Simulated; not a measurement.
# SiC5: one candidate of a structure search, part 4 of 4

The task: take a trial cell of SiC5 to zero force and stress.

DFT PBE, scalar-relativistic, plane waves, PAW.

## (7) Final relaxation

The end of the coarse run is made exact in the group found at a tolerance of 0.06 Å and reduced to its primitive cell.

File input.yaml:

```yaml
crystal:
  lattice:
    - [2.0730276693, -3.4428551907, 0.0]
    - [2.0730276693, 3.4428551907, 0.0]
    - [0.0, 0.0, 3.3046568387]
  atoms:
    - { symbol: Si, position: [0.5, 0.5, 0.0] }
    - { symbol: C, position: [0.7946174898, 0.2053825102, 0.0] }
    - { symbol: C, position: [0.5, 0.5, 0.5] }
    - { symbol: C, position: [0.2053825102, 0.7946174898, 0.0] }
    - { symbol: C, position: [0.8952385527, 0.1047614473, 0.5] }
    - { symbol: C, position: [0.1047614473, 0.8952385527, 0.5] }
basis:
  ecutwfc: 420
kpoints:
  mp_grid: { grid: [10, 10, 12] }
hamiltonian:
  xc: pbe
scf:
  occupations: { method: gaussian, width: 0.1 }
output:
  forces: true
  stress: true
  eigenvalues: true
relax:
  adjacent_minimum: "off"
  f_tol: 0.01
  max_steps: 80
  cell: { stress_tol: 0.05 }
```

Launch:

```bash
$ dft run input.yaml --threads 1 --pin off --max-ram 2560MiB --backend cpu --events-out ev --progress --plain --runs-dir out
```

The program printed:

```text
Warning: RAYON_NUM_THREADS=1 ignored (pool sized by the plan → 1); use --threads N
Engine: dft, x86_64-unknown-linux-gnu
Pseudopotentials: kind: paw
Pseudopotential: Si, paw, valence charge 4, recommended cutoff 420 eV (normal), Si.paw
Pseudopotential: C, paw, valence charge 4, recommended cutoff 420 eV (normal), C.paw
Functional definition: PBE
  parameter kappa = 0.804
  parameter beta = 0.06672455060314922
  exchange = pbe_x(kappa = kappa, mu = beta*pi^2/3)
  correlation = pbe_c(beta = beta)
Crystal: 6 atoms, lattice volume = 47.172 Å³
Basis set: ecut = 420 eV, 907 PW (Γ), exchange–correlation on 54×54×48 points (8 copies of the dense FFT grid, shifted against one another)
Bands: 18, of which v1, the nominal top of the filled ones, is band 12 counted from 1 (11 counted from 0)
Symmetry: 8 space group operations
Space group: Cmmm (ITA 65), of the structure as read, at distance tolerance 3.6e-5 Å
k-points: 217 of 1200
Non-local potential: Si, projectors of the file, l = 0: 2, l = 1: 2, l = 2: 2
Non-local potential: C, projectors of the file, l = 0: 2, l = 1: 2, l = 2: 1
PAW form: soft (Blöchl's): semilocal exchange-correlation on the pseudo side does not see the compensation charge
PAW one-centre angular grid: Si, 110 points (default); XC on 64 Gauss nodes
PAW one-centre angular grid: C, 110 points (default); XC on 64 Gauss nodes
Initial density: superposition of atomic densities (neutral atoms: chi_scale 0, normalization atom), corrected by the library's trained network
Initial wavefunctions: pseudopotential atomic-orbital guess
Functional: x = pbe(κ = 0.804, μ = 0.2195149727645171), c = pbe(β = 0.06672455060314922)
SCF iter   1: F=—  HF=-1876.701310 eV  |F-HF|=—  |Δ(HF+E_count)|=         —  Δρ=1.45e-2  dr2=9.94e-2  ethr=1.77e-3  ⟨swp⟩=5.9  Hψ=22004  notcnv=0
preconditioner: auto → none  [metal: Δε(μ)=0.008 eV  Ē_g=10.991 eV  σ=0.100 eV  W_gap=0.05  n_scr=8 (ndim 8)  ℏωp=26.5 eV  f_vac=0.000  D(μ)=1.54/eV (n_scr^D=8)  sad-step TF]
SCF iter   2: F=—  HF=-1876.685898 eV  |F-HF|=—  |Δ(HF+E_count)|=   1.54e-2  Δρ=9.15e-3  dr2=5.32e-2  ethr=4.14e-4  ⟨swp⟩=1.0  Hψ=5642  notcnv=0
SCF iter   3: F=—  HF=-1876.671255 eV  |F-HF|=—  |Δ(HF+E_count)|=   1.46e-2  Δρ=1.29e-3  dr2=3.89e-4  ethr=2.21e-4  ⟨swp⟩=2.4  Hψ=6094  notcnv=0
SCF iter   4: F=—  HF=-1876.671233 eV  |F-HF|=—  |Δ(HF+E_count)|=   2.23e-5  Δρ=2.68e-4  dr2=2.13e-5  ethr=1.62e-6  ⟨swp⟩=2.1  Hψ=6102  notcnv=0  defer=8
SCF iter   5: F=—  HF=-1876.671396 eV  |F-HF|=—  |Δ(HF+E_count)|=   1.63e-4  Δρ=7.45e-5  dr2=3.32e-6  ethr=8.86e-8  ⟨swp⟩=2.0  Hψ=6001  notcnv=0  defer=96
SCF iter   6: F=-1876.671395 eV  HF=-1876.671395 eV  |F-HF|=3.95e-8  |Δ(HF+E_count)|=   8.29e-7  Δρ=1.49e-5  dr2=3.29e-8  ethr=4.17e-10  ⟨swp⟩=7.6  Hψ=21269  notcnv=0
SCF 1 converged in 6 iterations: F = -1876.671395 eV  dr2 = 3.29e-8
relax step   1: F+E_penalty+E_count = -1876.67139531 eV  Δ(F+E_penalty+E_count) = +0.000e0 eV  max|allowed force component| = 1.232e-1 eV/Å  Δτ_max = 0.0000 Å  P = +0.322 GPa  Ω = 47.172 Å³  (6 SCF iters, dr2 threshold 1.00e-7 eV, accepted)
Crystal: 6 atoms, lattice volume = 47.240 Å³
Initial density: handed on by an earlier stage of this run
Initial wavefunctions: those handed on with the density
iter 1 solved again at ethr=3.91e-7 eV; its pass at ethr=3.10e-3 eV (dr2=9.38e-5 eV) is discarded
SCF iter   1: F=—  HF=-1876.671906 eV  |F-HF|=—  |Δ(HF+E_count)|=         —  Δρ=4.80e-4  dr2=1.01e-4  ethr=3.91e-7  ⟨swp⟩=2.3  Hψ=24598  notcnv=0
preconditioner: auto → none  [metal: Δε(μ)=0.015 eV  Ē_g=10.955 eV  σ=0.100 eV  W_gap=0.08  n_scr=8 (ndim 8)  ℏωp=26.5 eV  f_vac=0.000  D(μ)=1.52/eV (n_scr^D=8)]
SCF iter   2: F=—  HF=-1876.672044 eV  |F-HF|=—  |Δ(HF+E_count)|=   1.38e-4  Δρ=1.97e-4  dr2=1.51e-5  ethr=3.91e-7  ⟨swp⟩=1.9  Hψ=5525  notcnv=0
iter 3 did not close the SCF: its close was put off for the readings that it lacked (scf_convergence_deferred on its scf_iter line)
SCF iter   3: F=-1876.672041 eV  HF=-1876.672041 eV  |F-HF|=1.20e-7  |Δ(HF+E_count)|=   2.81e-6  Δρ=3.24e-5  dr2=3.31e-7  ethr=6.29e-8  ⟨swp⟩=2.1  Hψ=6424  notcnv=0
iter 4 did not close the SCF: its close was put off for the readings that it lacked (scf_convergence_deferred on its scf_iter line)
SCF iter   4: F=-1876.672041 eV  HF=-1876.672041 eV  |F-HF|=2.86e-9  |Δ(HF+E_count)|=   7.45e-9  Δρ=5.53e-6  dr2=4.63e-9  ethr=1.38e-9  ⟨swp⟩=2.3  Hψ=6566  notcnv=0
iter 5 did not close the SCF: its close was put off for the readings that it lacked (scf_convergence_deferred on its scf_iter line)
SCF iter   5: F=-1876.672041 eV  HF=-1876.672041 eV  |F-HF|=2.21e-11  |Δ(HF+E_count)|=   3.26e-9  Δρ=8.07e-7  dr2=2.03e-10  ethr=1.93e-11  ⟨swp⟩=2.4  Hψ=6611  notcnv=0
SCF iter   6: F=-1876.672041 eV  HF=-1876.672041 eV  |F-HF|=1.59e-12  |Δ(HF+E_count)|=  3.75e-11  Δρ=1.72e-7  dr2=1.19e-11  ethr=1.00e-12  ⟨swp⟩=1.0  Hψ=10876  notcnv=0
SCF 2 converged in 6 iterations: F = -1876.672041 eV  dr2 = 1.19e-11
relax step   2: F+E_penalty+E_count = -1876.67204077 eV  Δ(F+E_penalty+E_count) = -6.455e-4 eV  max|allowed force component| = 6.773e-2 eV/Å  Δτ_max = 0.0011 Å  P = +0.044 GPa  Ω = 47.240 Å³  energy of the carried Pulay correction = -2.214e-4 eV  (6 SCF iters, dr2 threshold 6.00e-7 eV, accepted)
Crystal: 6 atoms, lattice volume = 47.290 Å³
Basis set: ecut = 420 eV, 915 PW (Γ), exchange–correlation on 54×54×48 points (8 copies of the dense FFT grid, shifted against one another)
iter 1 solved again at ethr=3.72e-6 eV; its pass at ethr=3.10e-3 eV (dr2=8.93e-4 eV) is discarded
SCF iter   1: F=—  HF=-1876.672717 eV  |F-HF|=—  |Δ(HF+E_count)|=         —  Δρ=1.29e-3  dr2=9.52e-4  ethr=3.72e-6  ⟨swp⟩=2.7  Hψ=24620  notcnv=0
preconditioner: auto → none  [metal: Δε(μ)=0.011 eV  Ē_g=10.959 eV  σ=0.100 eV  W_gap=0.06  n_scr=8 (ndim 8)  ℏωp=26.5 eV  f_vac=0.000  D(μ)=1.47/eV (n_scr^D=8)]
SCF iter   2: F=—  HF=-1876.672546 eV  |F-HF|=—  |Δ(HF+E_count)|=   1.71e-4  Δρ=5.10e-4  dr2=1.36e-4  ethr=3.72e-6  ⟨swp⟩=1.4  Hψ=4436  notcnv=0
SCF iter   3: F=—  HF=-1876.672675 eV  |F-HF|=—  |Δ(HF+E_count)|=   1.28e-4  Δρ=9.49e-5  dr2=3.68e-6  ethr=5.66e-7  ⟨swp⟩=2.0  Hψ=5011  notcnv=0
iter 4 did not close the SCF: its close was put off for the readings that it lacked (scf_convergence_deferred on its scf_iter line)
SCF iter   4: F=-1876.672674 eV  HF=-1876.672674 eV  |F-HF|=7.38e-9  |Δ(HF+E_count)|=   5.24e-7  Δρ=1.77e-5  dr2=6.04e-8  ethr=1.53e-8  ⟨swp⟩=2.5  Hψ=6132  notcnv=0
iter 5 did not close the SCF: its close was put off for the readings that it lacked (scf_convergence_deferred on its scf_iter line)
SCF iter   5: F=-1876.672674 eV  HF=-1876.672674 eV  |F-HF|=4.04e-10  |Δ(HF+E_count)|=   2.28e-8  Δρ=2.75e-6  dr2=1.52e-9  ethr=2.52e-10  ⟨swp⟩=2.5  Hψ=6494  notcnv=0
SCF iter   6: F=-1876.672674 eV  HF=-1876.672674 eV  |F-HF|=2.34e-11  |Δ(HF+E_count)|=  8.20e-10  Δρ=4.21e-7  dr2=3.34e-11  ethr=6.35e-12  ⟨swp⟩=1.0  Hψ=11481  notcnv=0
SCF 3 converged in 6 iterations: F = -1876.672674 eV  dr2 = 3.34e-11
relax step   3: F+E_penalty+E_count = -1876.67267413 eV  Δ(F+E_penalty+E_count) = -6.334e-4 eV  max|allowed force component| = 6.028e-3 eV/Å  Δτ_max = 0.0035 Å  P = +0.050 GPa  Ω = 47.290 Å³  energy of the carried Pulay correction = -3.808e-4 eV  (6 SCF iters, dr2 threshold 6.00e-7 eV, accepted)
[... 13 lines left out ...]
relax step   4: F+E_penalty+E_count = -1876.67261761 eV  Δ(F+E_penalty+E_count) = +5.652e-5 eV  max|allowed force component| = 2.339e-3 eV/Å  Δτ_max = 0.0002 Å  P = -0.014 GPa  Ω = 47.308 Å³  energy of the carried Pulay correction = -4.410e-4 eV  (6 SCF iters, dr2 threshold 1.40e-8 eV, accepted)
[... 12 lines left out ...]
relax step   5: F+E_penalty+E_count = -1876.67260501 eV  Δ(F+E_penalty+E_count) = +1.260e-5 eV  max|allowed force component| = 1.912e-3 eV/Å  Δτ_max = 0.0001 Å  P = -0.012 GPa  Ω = 47.313 Å³  energy of the carried Pulay correction = -4.554e-4 eV  (6 SCF iters, accepted)
[... 11 lines left out ...]
relax step   6: F+E_penalty+E_count = -1876.67223762 eV  Δ(F+E_penalty+E_count) = +3.674e-4 eV  max|allowed force component| = 3.672e-3 eV/Å  Δτ_max = 0.0027 Å  P = +0.024 GPa  Ω = 47.433 Å³  energy of the carried Pulay correction = -8.422e-4 eV  (6 SCF iters, accepted)
[... 12 lines left out ...]
relax step   7: F+E_penalty+E_count = -1876.67322085 eV  Δ(F+E_penalty+E_count) = -9.832e-4 eV  max|allowed force component| = 3.596e-3 eV/Å  Δτ_max = 0.0000 Å  P = +0.058 GPa  Ω = 47.433 Å³  stress off target by 1.08e-1 GPa  SCF on the basis re-selected at this cell (its energy is not comparable with the rows above)  (6 SCF iters)
[... 12 lines left out ...]
relax step   8: F+E_penalty+E_count = -1876.67258299 eV  Δ(F+E_penalty+E_count) = +6.379e-4 eV  max|allowed force component| = 4.998e-3 eV/Å  Δτ_max = 0.0046 Å  P = +0.025 GPa  Ω = 47.641 Å³  energy of the carried Pulay correction = -6.880e-4 eV  (6 SCF iters, dr2 threshold 2.89e-8 eV, accepted)
[... 12 lines left out ...]
relax step   9: F+E_penalty+E_count = -1876.67269171 eV  Δ(F+E_penalty+E_count) = -1.087e-4 eV  max|allowed force component| = 1.714e-3 eV/Å  Δτ_max = 0.0007 Å  P = -0.002 GPa  Ω = 47.609 Å³  energy of the carried Pulay correction = -5.819e-4 eV  (6 SCF iters, dr2 threshold 8.72e-9 eV, accepted)
Basis set: ecut = 420 eV, 923 PW (Γ), exchange–correlation on 60×60×48 points (8 copies of the dense FFT grid, shifted against one another)
iter 1 solved again at ethr=6.96e-7 eV; its pass at ethr=3.10e-3 eV (dr2=1.67e-4 eV) is discarded
SCF iter   1: F=—  HF=-1876.673202 eV  |F-HF|=—  |Δ(HF+E_count)|=         —  Δρ=2.67e-5  dr2=4.48e-8  ethr=6.96e-7  ⟨swp⟩=2.9  Hψ=30373  notcnv=0
eigensolver tolerance schedule: the retry pair's looser diagonalisation over-reported the residual by 3725.24 of it (diagonalisation noise at 5.10 of the residual, at the tolerance the schedule requests for it); recorded, not acted on — ethr = c·dr2/N_el stays at c = 1.0e-1
SCF iter   2: F=—  HF=-1876.673290 eV  |F-HF|=—  |Δ(HF+E_count)|=   8.76e-5  Δρ=1.34e-5  dr2=1.12e-8  ethr=1.87e-10  ⟨swp⟩=2.9  Hψ=7589  notcnv=0
SCF iter   3: F=—  HF=-1876.673290 eV  |F-HF|=—  |Δ(HF+E_count)|=   4.75e-8  Δρ=2.10e-6  dr2=1.40e-9  ethr=4.67e-11  ⟨swp⟩=2.0  Hψ=6525  notcnv=0
SCF iter   4: F=—  HF=-1876.673290 eV  |F-HF|=—  |Δ(HF+E_count)|=  1.88e-10  Δρ=7.33e-7  dr2=1.09e-10  ethr=5.83e-12  ⟨swp⟩=2.6  Hψ=6297  notcnv=0
iter 5 did not close the SCF: its close was put off for the readings that it lacked (scf_convergence_deferred on its scf_iter line)
SCF iter   5: F=-1876.673290 eV  HF=-1876.673290 eV  |F-HF|=4.55e-13  |Δ(HF+E_count)|=  4.80e-11  Δρ=1.16e-7  dr2=2.40e-12  ethr=1.00e-12  ⟨swp⟩=2.1  Hψ=6325  notcnv=0
SCF iter   6: F=-1876.673290 eV  HF=-1876.673290 eV  |F-HF|=0.00e0  |Δ(HF+E_count)|=  9.09e-13  Δρ=3.64e-8  dr2=2.80e-13  ethr=1.00e-12  ⟨swp⟩=2.0  Hψ=11320  notcnv=0
SCF 10 converged in 6 iterations: F = -1876.673290 eV  dr2 = 2.80e-13
relax step  10: F+E_penalty+E_count = -1876.67328979 eV  Δ(F+E_penalty+E_count) = -5.981e-4 eV  max|allowed force component| = 1.739e-3 eV/Å  Δτ_max = 0.0000 Å  P = +0.007 GPa  Ω = 47.609 Å³  stress off target by 4.34e-2 GPa  SCF on the basis re-selected at this cell (its energy is not comparable with the rows above)  (6 SCF iters)
basis re-selected at this cell: Δ(F+E_penalty+E_count) = -5.981e-4 eV, ΔP = +0.009 GPa vs the last step (what re-selecting the basis moved, of the pressure what is left beyond the Pulay correction that the steps carried, after the strain that the cell walked since its last selection, with what the two solves' SCF thresholds leave and, on support functions, any second-order correction that the steps lacked; it is no measure of the basis error at this ecutwfc). The dense FFT grid was sized anew with the basis: this SCF ran on 30×30×24 points, the steps before it on 27×27×24, so part of this shift can come from that change (see relax.cell in the input reference). This SCF's stress stands 4.34e-2 GPa from its target on what of the cell is left free (relax.cell.stress_tol is 5.00e-2 GPa) and its largest allowed force component is 1.74e-3 eV/Å (relax.f_tol is 1.00e-2 eV/Å): within both
SCF converged after 6 iterations
Free energy (F): -1876.673290 eV
Harris-Foulkes:  -1876.673290 eV  (|F-HF|=0.00e0)
Internal energy: -1876.665279 eV  (E = F + TS)
E sigma→0 (E₀):  -1876.669284 eV
Entropy (-TS):   -0.008011 eV (-1.335 meV/atom)
Fermi energy:    10.715593 eV
--- Per-component energies (eV) ---
  E_band       = 77.584475
  E_kinetic    = 470.832679
  E_local      = -338.367066  (includes V_loc(G=0)·N_el)
  E_nonlocal   = 162.144586
  E_hartree    = 77.036149
  E_xc         = -292.436630
  E_vxc        = -340.675616  (∫ρ·V_xc dr)
  E_paw        = -1004.761285  (= ΣΔE_a)
  E_vpaw       = -30.422440  (= ΣTr[D̂ρ^β])
  E_aug_tail   = 0.000031  (compensation charges beyond the density's cutoff)
  E_ewald      = -951.113743
  E_smearing   = -0.008011  (= −TS)
  E_closure    = -0.000000  (closes the sum)
  Σ components = -1876.673290   (vs F -1876.673290, Δ=0.00e0)
--- Forces (eV/Å), atoms counted from 1 ---
  atom   1  Si     0.00000000     0.00000000     0.00000000
  atom   2  C      0.00000000    -0.00173908     0.00000000
  atom   3  C      0.00000000     0.00000000     0.00000000
  atom   4  C      0.00000000     0.00173908    -0.00000000
  atom   5  C      0.00000000    -0.00103815    -0.00000000
  atom   6  C      0.00000000     0.00103815     0.00000000
  max |Σ_I F_I| component: 4.34e-19 eV/Å
--- Stress (GPa, compression-positive) ---
        0.043427       0.000000      -0.000000
        0.000000      -0.018834       0.000000
       -0.000000       0.000000      -0.003212
  P = ⅓ Tr σ = 0.0071 GPa (0.071 kbar)
--- Band table (eV; the first three rows and the last of 217) ---
  k-point 0: bands = ["-7.8632", "-0.8413", "-0.0113", "0.5198", "2.5980", "3.1652", "4.2868", "4.7805", "6.7667", "7.5663", "8.0437", "9.7416", "12.0966", "12.8285", "13.8519", "14.2881", "14.6159", "15.7791"]
  k-point 1: bands = ["-7.7882", "-0.8793", "0.0545", "0.2840", "2.6595", "3.2258", "4.3541", "4.8433", "6.5260", "7.1538", "8.3094", "9.7855", "12.4739", "12.6171", "13.6088", "13.8665", "14.6356", "15.6302"]
  k-point 2: bands = ["-7.5649", "-1.2277", "-0.0189", "0.2516", "2.8390", "3.4015", "4.5440", "5.0256", "5.9333", "6.2613", "8.4296", "10.3931", "11.6609", "12.8600", "12.9772", "13.7683", "14.7550", "15.8399"]
  k-point 216: bands = ["-4.9407", "-2.3922", "-1.3464", "-0.4192", "0.1151", "1.0928", "3.6165", "4.7250", "6.2757", "8.8158", "9.6571", "10.7879", "13.3792", "15.0052", "15.1649", "15.4137", "15.5333", "17.0364"]
--- Relaxed structure (8 steps of the walk, 8 accepted, 2 SCFs on fresh bases) ---
  F+E_penalty+E_count = -1876.67328979 eV   max|allowed force component| = 1.739e-3 eV/Å   (the final SCF, on the basis selected at the relaxed cell)
  cell:  # Å, volume = 47.6089 Å³
    - [2.093711442162626, -3.4552484403963413, 0.0]
    - [2.093711442162626, 3.4552484403963413, 0.0]
    - [0.0, 0.0, 3.2905030513129963]
  atoms:
    - { symbol: Si, position: [0.5, 0.5, 0.0] }
    - { symbol: C, position: [0.7942990601140382, 0.20570093988596183, 0.0] }
    - { symbol: C, position: [0.5, 0.5, 0.5] }
    - { symbol: C, position: [0.20570093988596183, 0.7942990601140382, 0.0] }
    - { symbol: C, position: [0.8954906332835568, 0.10450936671644312, 0.5] }
    - { symbol: C, position: [0.10450936671644312, 0.8954906332835568, 0.5] }
```

Run time: 3.6 min. Hardware: 1 thread of Intel Xeon at 2.50GHz (Skylake/Cascade Lake), shared host; peak memory 0.47 GiB.

The steps of the relaxation:

```
step  energy from step 1 (eV/cell)  largest force component (eV/Å)  pressure (GPa)  volume (Å³)
   1                        0.0000                          0.1232            0.32        47.17
   2                       -0.0006                          0.0677            0.04        47.24
   3                       -0.0013                          0.0060            0.05        47.29
   4                       -0.0012                          0.0023           -0.01        47.31
   5                       -0.0012                          0.0019           -0.01        47.31
   6                       -0.0008                          0.0037            0.02        47.43
   7                       -0.0018                          0.0036            0.06        47.43
   8                       -0.0012                          0.0050            0.03        47.64
   9                       -0.0013                          0.0017            0.00        47.61
  10                       -0.0019                          0.0017            0.01        47.61
```

Step 1 is the start. Steps 7, 10 each repeat the geometry before them on a plane-wave basis chosen anew, so the energy can jump there without any move.

Lengths and angles in the start's conventional setting:

|  | before | after | change |
| --- | --- | --- | --- |
| a (Å) | 4.146 | 4.187 | +1.0 % |
| b (Å) | 6.886 | 6.910 | +0.4 % |
| c (Å) | 3.305 | 3.291 | -0.4 % |
| volume (Å³/atom) | 7.86 | 7.93 | +0.9 % |
| shortest distance (Å) | 1.443 | 1.444 | +0.1 % |
| space group (0.01 Å) | Cmmm | Cmmm | same |

Forces and stress were held to the start's 8 operations: a distortion of lower symmetry was not tested.

## (8) Variant: symmetry.detect false, basis.precision f64, mp_grid.grid [8, 8, 10], eigensolver.kind davidson

File input.yaml:

```yaml
crystal:
  lattice:
    - [2.0937114422, -3.4552484404, 0.0]
    - [2.0937114422, 3.4552484404, 0.0]
    - [0.0, 0.0, 3.2905030513]
  atoms:
    - { symbol: Si, position: [0.5, 0.5, 0.0] }
    - { symbol: C, position: [0.7942990601, 0.2057009399, 0.0] }
    - { symbol: C, position: [0.5, 0.5, 0.5] }
    - { symbol: C, position: [0.2057009399, 0.7942990601, 0.0] }
    - { symbol: C, position: [0.8954906333, 0.1045093667, 0.5] }
    - { symbol: C, position: [0.1045093667, 0.8954906333, 0.5] }
  symmetry: { detect: false }
basis:
  ecutwfc: 420
  precision: f64
kpoints:
  mp_grid: { grid: [8, 8, 10] }
hamiltonian:
  xc: pbe
scf:
  occupations: { method: gaussian, width: 0.1 }
  eigensolver: { kind: davidson }
output:
  forces: true
  eigenvalues: true
  stress: true
```

Launch:

```bash
$ dft run input.yaml --threads 1 --pin off --max-ram 2560MiB --backend cpu --events-out ev --progress --plain --runs-dir out
```

The program printed, shortened:

```text
Warning: RAYON_NUM_THREADS=1 ignored (pool sized by the plan → 1); use --threads N
[...]
[... 4 set-up lines as earlier in the session ...]
[...]
Crystal: 6 atoms, lattice volume = 47.609 Å³
[...]
  atom   6  C      0.00000683     0.07435474     0.00000007
[...]
--- Stress (GPa, compression-positive) ---
        1.341599      -0.000001       0.000000
       -0.000002      -0.066522       0.000000
        0.000000       0.000000      -1.390380
  P = ⅓ Tr σ = -0.0384 GPa (-0.384 kbar)
--- Band table (eV; the first three rows and the last of 324) ---
  k-point 0: bands = ["-7.8636", "-0.8400", "-0.0147", "0.5259", "2.5965", "3.1648", "4.2974", "4.7926", "6.7665", "7.5640", "8.0380", "9.7460", "12.0906", "12.8335", "13.8519", "14.2890", "14.6214", "15.7824"]
[...]
```

It took 64 s on 1 thread of Intel Xeon at 2.50GHz (Skylake/Cascade Lake), shared host; peak memory 0.44 GiB.

| run | ending | energy change | pressure (GPa) | gap (eV) | force (eV/Å) | cycles | time |
| --- | --- | --- | --- | --- | --- | --- | --- |
| step 7 | converged | 0 | 0.0 | 0.00 | 0.00 | - | 3.6 min |
| variant | converged | -1.6 meV/atom | 0.0 | 0.00 | 0.14 | 6 | 64 s |

Changing the use of symmetry, arithmetic precision, k-point mesh and solver moves the energy by -1.6 meV/atom, and the largest force goes from 0.00 to 0.14 eV/Å. Sampling errors of the energy have no fixed sign. Of the settings changed, the mesh is the one that moves energies this far.

## (9) Outcome

This closing draws on all 4 parts. Changes of volume or cell count from the first structure of part 1.

| quantity | value |
| --- | --- |
| symmetry at the end (tolerance 0.05 Å) | space group Cmmm (No. 65) |
| conventional cell | a = 4.187 Å, b = 6.910 Å, c = 3.291 Å, α = 90.00°, β = 90.00°, γ = 90.00° |
| volume | 7.93 Å³/atom |
| energy over the elements | +2.31 eV/atom |
| gap on the mesh | none (metal) |

The symmetry goes from space group C2/m (No. 12) to space group Cmmm (No. 65), and the volume per atom shrinks by 39.9 % from the first guess. With a positive formation energy it can't be a ground state. No finished test with a distortion of lower symmetry is shown, so the end may be a saddle point. Other magnetic orders were not searched.
